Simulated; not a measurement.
The same calculation of CH₉BSSi₂, SMILES B[SiH2]S[SiH2]C as a Python script and as an input file (the DFT code, driven from Python).

`ch9bssi2.py`:
```python
"""Run CH9BSSi2 from an input written out key by key."""

import dft
import numpy as np


def main() -> None:
    deck = {
        "crystal": {
            "periodic": [False, False, False],
            "atoms": [
                {"symbol": "B", "position_ang": [-0.1045, 0.856, 2.6203]},
                {"symbol": "Si", "position_ang": [-1.5756, 0.507, 1.3424]},
                {"symbol": "S", "position_ang": [-1.0006, 1.0815, -0.6536]},
                {"symbol": "Si", "position_ang": [0.4555, -0.57, -0.8438]},
                {"symbol": "C", "position_ang": [1.191, -0.5263, -2.5388]},
                {"symbol": "H", "position_ang": [0.3278, 0.0444, 3.2414]},
                {"symbol": "H", "position_ang": [0.2733, 2.0084, 2.7271]},
                {"symbol": "H", "position_ang": [-2.7266, 1.2984, 1.7138]},
                {"symbol": "H", "position_ang": [-1.8951, -0.9066, 1.426]},
                {"symbol": "H", "position_ang": [-0.3593, -1.8412, -0.6821]},
                {"symbol": "H", "position_ang": [1.4103, -0.5064, 0.2189]},
                {"symbol": "H", "position_ang": [1.905, -1.3676, -2.6106]},
                {"symbol": "H", "position_ang": [0.36, -0.5497, -3.3236]},
                {"symbol": "H", "position_ang": [1.7258, 0.4429, -2.6084]},
            ],
        },
        "basis": {"gaussian": {"orbitals": "def2-SVP"}},
        "hamiltonian": {"xc": "pbe"},
        "output": {"forces": True},
        "accuracy": "medium",
        "scf": {"lower_state_search": "off"},
    }
    session = dft.Session.from_dict(deck)
    report = session.plan(threads=1).execute().report

    print(f"E = {report['free_energy_ev']:.6f} eV = {report['free_energy_ev'] / 27.211386246:.7f} Ha")
    print("converged:", report["converged"], " doubts:", report["published_state_doubts"] or "none")
    symbols = ["B", "Si", "S", "Si", "C", "H", "H", "H", "H", "H", "H", "H", "H", "H"]

    print("forces (eV/A)")
    for symbol, f in zip(symbols, report["forces_ev_ang"]):
        print(f"  {symbol:2s} {f[0]:9.4f} {f[1]:9.4f} {f[2]:9.4f}")
    charges = report["charge_distribution"]
    print("dipole moment", round(4.803205 * float(np.linalg.norm(charges["dipole_moment_e_ang"])), 3), "D")
    print("Mulliken:", [(s, round(q, 3)) for s, q in zip(symbols, charges["mulliken_charges_e"])])


if __name__ == "__main__":
    main()
```

Running `python ch9bssi2.py` prints:
```text
E = -28424.807559 eV = -1044.5924108 Ha
converged: True  doubts: none
forces (eV/A)
  B    -0.9511    2.6137   -1.4617
  Si    0.7334    0.0585   -0.0314
  S     0.4210   -0.1801   -0.2607
  Si   -2.0998   -0.2431   -0.6835
  C    -0.5124    0.4966   -0.5501
  H     1.3631   -2.1808    1.7804
  H     0.1653   -0.0762    0.0823
  H    -1.0175    0.6551    0.2226
  H    -0.4929   -1.0480   -0.2041
  H     0.2040    0.0768    0.0851
  H     1.1043    0.1105    1.0561
  H     0.0076   -0.0281   -0.3679
  H     0.9235   -0.1593    0.6475
  H     0.1515   -0.0957   -0.3146
dipole moment 1.561 D
Mulliken: [('B', -0.079), ('Si', 0.234), ('S', -0.368), ('Si', 0.324), ('C', -0.271), ('H', 0.033), ('H', 0.026), ('H', -0.029), ('H', -0.042), ('H', -0.039), ('H', -0.043), ('H', 0.08), ('H', 0.094), ('H', 0.079)]
```

`input.yaml`:
```yaml
crystal:
  periodic: [false, false, false]
  atoms:
    - { symbol: B, position_ang: [-0.1045, 0.856, 2.6203] }
    - { symbol: Si, position_ang: [-1.5756, 0.507, 1.3424] }
    - { symbol: S, position_ang: [-1.0006, 1.0815, -0.6536] }
    - { symbol: Si, position_ang: [0.4555, -0.57, -0.8438] }
    - { symbol: C, position_ang: [1.191, -0.5263, -2.5388] }
    - { symbol: H, position_ang: [0.3278, 0.0444, 3.2414] }
    - { symbol: H, position_ang: [0.2733, 2.0084, 2.7271] }
    - { symbol: H, position_ang: [-2.7266, 1.2984, 1.7138] }
    - { symbol: H, position_ang: [-1.8951, -0.9066, 1.426] }
    - { symbol: H, position_ang: [-0.3593, -1.8412, -0.6821] }
    - { symbol: H, position_ang: [1.4103, -0.5064, 0.2189] }
    - { symbol: H, position_ang: [1.905, -1.3676, -2.6106] }
    - { symbol: H, position_ang: [0.36, -0.5497, -3.3236] }
    - { symbol: H, position_ang: [1.7258, 0.4429, -2.6084] }
basis:
  gaussian: { orbitals: def2-SVP }
hamiltonian:
  xc: pbe
output:
  forces: true
accuracy: medium
scf:
  lower_state_search: "off"
```

The program run on that file:
```console
$ dft run input.yaml --threads 1 --pin off --max-ram 4096MiB --backend cpu --events-out ev --progress --plain --runs-dir out
Engine: dft, aarch64-unknown-linux-gnu
Functional definition: PBE
  parameter kappa = 0.804
  parameter beta = 0.06672455060314922
  exchange = pbe_x(kappa = kappa, mu = beta*pi^2/3)
  correlation = pbe_c(beta = beta)
these checks for a lower state are left out or cut short: stability, starts, cluster_reference, orbital_swaps, neighbouring_geometries, increment
1431 factors; their error is unknown
mean field evaluation 1: about -28417.0552 eV, gradient 5.3e1 eV
mean field evaluation 2: about -28408.8072 eV, gradient 7.2e1 eV
mean field evaluation 4: about -28424.8535 eV, gradient 3.9e0 eV
mean field evaluation 8: about -28424.9033 eV, gradient 1.1e-1 eV
mean field evaluation 16: about -28424.8075 eV, gradient 5.9e-4 eV
mean field -28424.80751504 eV, -1044.5924091513 hartree, gradient 3.7e-6 eV, S^2 0.000000; 0 other end points of the search recorded, 0 dependent functions left out
the calculation of the forces begins
reference -28424.80755881 eV, -1044.5924107596 hartree; 32, 32 occupied and 95, 95 virtual orbitals, 1431 factors
Total energy: -28424.80755881 eV, -1044.5924107596 hartree
Atom 0 at    -0.104500     0.856000     2.620300 Å, force    -0.951066     2.613669    -1.461660 eV/Å
Atom 1 at    -1.575600     0.507000     1.342400 Å, force     0.733425     0.058489    -0.031441 eV/Å
Atom 2 at    -1.000600     1.081500    -0.653600 Å, force     0.421035    -0.180125    -0.260737 eV/Å
Atom 3 at     0.455500    -0.570000    -0.843800 Å, force    -2.099808    -0.243114    -0.683457 eV/Å
Atom 4 at     1.191000    -0.526300    -2.538800 Å, force    -0.512418     0.496633    -0.550110 eV/Å
Atom 5 at     0.327800     0.044400     3.241400 Å, force     1.363086    -2.180752     1.780362 eV/Å
Atom 6 at     0.273300     2.008400     2.727100 Å, force     0.165347    -0.076214     0.082326 eV/Å
Atom 7 at    -2.726600     1.298400     1.713800 Å, force    -1.017497     0.655087     0.222593 eV/Å
Atom 8 at    -1.895100    -0.906600     1.426000 Å, force    -0.492927    -1.048026    -0.204140 eV/Å
Atom 9 at    -0.359300    -1.841200    -0.682100 Å, force     0.203961     0.076836     0.085083 eV/Å
Atom 10 at     1.410300    -0.506400     0.218900 Å, force     1.104342     0.110542     1.056104 eV/Å
Atom 11 at     1.905000    -1.367600    -2.610600 Å, force     0.007572    -0.028076    -0.367857 eV/Å
Atom 12 at     0.360000    -0.549700    -3.323600 Å, force     0.923498    -0.159286     0.647510 eV/Å
Atom 13 at     1.725800     0.442900    -2.608400 Å, force     0.151452    -0.095664    -0.314576 eV/Å
Dipole moment:     0.260791    -0.177857    -0.077540 e Å
Checks for a lower state left out: stability, starts, cluster_reference, orbital_swaps, neighbouring_geometries, increment
```

Reading the output:
- These settings explore the input space; basis and method may be short of convergence.
- The geometry is a force-field or estimated start, not a minimum of this method, and the basis set is short of its limit.
- The whole script took 3.8 s on 1 thread of Arm Neoverse V1, on a shared host, peak memory 0.21 GiB.

(Lines on the test bed's own set-up are left out of the output.)
